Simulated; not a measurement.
# AlBrH4O2Si: vertical energies of changing the electron count from a Python script

What does it cost to change the electron count of AlBrH4O2Si? The task is vertical energies of changing the electron count, for AlBrH4O2Si. SMILES: O[SiH](Br)[O][AlH2].

All numbers are computed with the Python package of the program. Level of theory: B3LYP/def2-SVP.

**1. The structure**

Bond lengths: O1–Si2 1.677 Å, Si2–Br3 2.262 Å, Si2–O4 1.648 Å, O4–Al5 1.836 Å, O1–H6 1.057 Å, Si2–H7 1.497 Å, Al5–H8 1.598 Å, Al5–H9 1.646 Å. Angles: O1–Si2–Br3 109.5°, O1–Si2–O4 112.1°, O1–Si2–H7 107.5°, Br3–Si2–O4 108.5°, Br3–Si2–H7 108.4°, O4–Si2–H7 110.7°, Si2–O1–H6 105.2°, Si2–O4–Al5 108.7°, O4–Al5–H8 119.3°, O4–Al5–H9 121.7°, H8–Al5–H9 118.6°.

The script holds or builds the structure itself.

**2. The script**

Input file albrh4o2si_ip.py:

```python
"""Vertical ionisation energy of AlBrH4O2Si."""

import dft


def total_energy(molecule, charge=0, unpaired=0):
    calc = (
        molecule.calculation()
        .basis(gaussian="def2-SVP")
        .functional("B3LYP")
        .scf(lower_state_search="off")
    )
    if charge:
        calc = calc.charge(charge)
    if unpaired:
        calc = calc.spin("collinear", total=unpaired)
    return calc.run().report["free_energy_ev"]

GEOMETRY = """
O     0.47060    1.74420   -0.20380
Si    0.65280    0.18260   -0.78610
Br    1.12390    0.25130   -2.99710
O    -0.70740   -0.72300   -0.57010
Al   -0.94350   -1.01300    1.22700
H    -0.36860    2.13430   -0.71410
H     1.81700   -0.43070   -0.07270
H    -0.23110   -2.26640    1.91620
H    -1.72520    0.07450    2.18370
"""


def main() -> None:
    mol = dft.Crystal.molecule()
    for line in GEOMETRY.strip().splitlines():
        symbol, *xyz = line.split()
        mol = mol.atom(symbol, [float(v) for v in xyz])

    # total-energy differences at one geometry
    parent = total_energy(mol, 0, 0)
    cation = total_energy(mol, 1, 1)
    print(f"E(N)   = {parent:.5f} eV")
    print(f"E(N-1) = {cation:.5f} eV  (1 unpaired)")
    print(f"vertical ionisation energy {cation - parent:.3f} eV")


if __name__ == "__main__":
    main()
```

**3. What the engine is handed**

The engine receives this input (first run):

```yaml
crystal:
  periodic: [false, false, false]
  atoms:
    - { symbol: O, position_ang: [0.4706, 1.7442, -0.2038] }
    - { symbol: Si, position_ang: [0.6528, 0.1826, -0.7861] }
    - { symbol: Br, position_ang: [1.1239, 0.2513, -2.9971] }
    - { symbol: O, position_ang: [-0.7074, -0.723, -0.5701] }
    - { symbol: Al, position_ang: [-0.9435, -1.013, 1.227] }
    - { symbol: H, position_ang: [-0.3686, 2.1343, -0.7141] }
    - { symbol: H, position_ang: [1.817, -0.4307, -0.0727] }
    - { symbol: H, position_ang: [-0.2311, -2.2664, 1.9162] }
    - { symbol: H, position_ang: [-1.7252, 0.0745, 2.1837] }
basis:
  gaussian:
    orbitals: def2-SVP
hamiltonian:
  xc: b3lyp
scf:
  lower_state_search: "off"
```

**4. The run**

Launch:

```bash
python albrh4o2si_ip.py
```

Output:

```text
E(N)   = -88669.79843 eV
E(N-1) = -88659.64451 eV  (1 unpaired)
vertical ionisation energy 10.154 eV
```

It took 15 s on 1 thread of Arm Neoverse V1, shared host; peak memory 0.34 GiB.

**5. What changed from run to run**

The engine's inputs for the other runs:

Run 2, against run 1:

```diff
@@ -17,0 +18,4 @@
+magnetization:
+  spin_polarized: true
+  initial_magnetization: 1.0
+total_charge: 1.0
```

**6. Run by run**

From the records of these 2 runs:

| run | system | unpaired or total moment | energy (eV) | <S²> | SCF cycles | CPU time (s) |
| --- | --- | --- | --- | --- | --- | --- |
| 1 | AlBrH4O2Si | not set | -88669.7984 | 0.00 | 19 | 3.2 |
| 2 | AlBrH4O2Si, charge +1 | 1 | -88659.6445 | 0.76 | 43 | 11 |

Totals carry meaning only in balanced differences at one level of theory.

**7. What came out**

| quantity | value |
| --- | --- |
| vertical ionisation energy | 10.154 eV |
| runs compared | 2 |

In words: The ionisation energy is a difference of two total energies at the neutral geometry. At this unrelaxed geometry removing an electron costs 10.15 eV. The geometry is a force-field or estimated start, not a minimum of this method, and the basis set is short of its limit. All parts are taken at fixed geometry, without zero-point energy. At an unrelaxed start these energies can be a whole eV from those at the minimum, and a small affinity can change sign. b3lyp holds the VWN-RPA fit, as in Gaussian; the form of ORCA and Turbomole is b3lyp5.
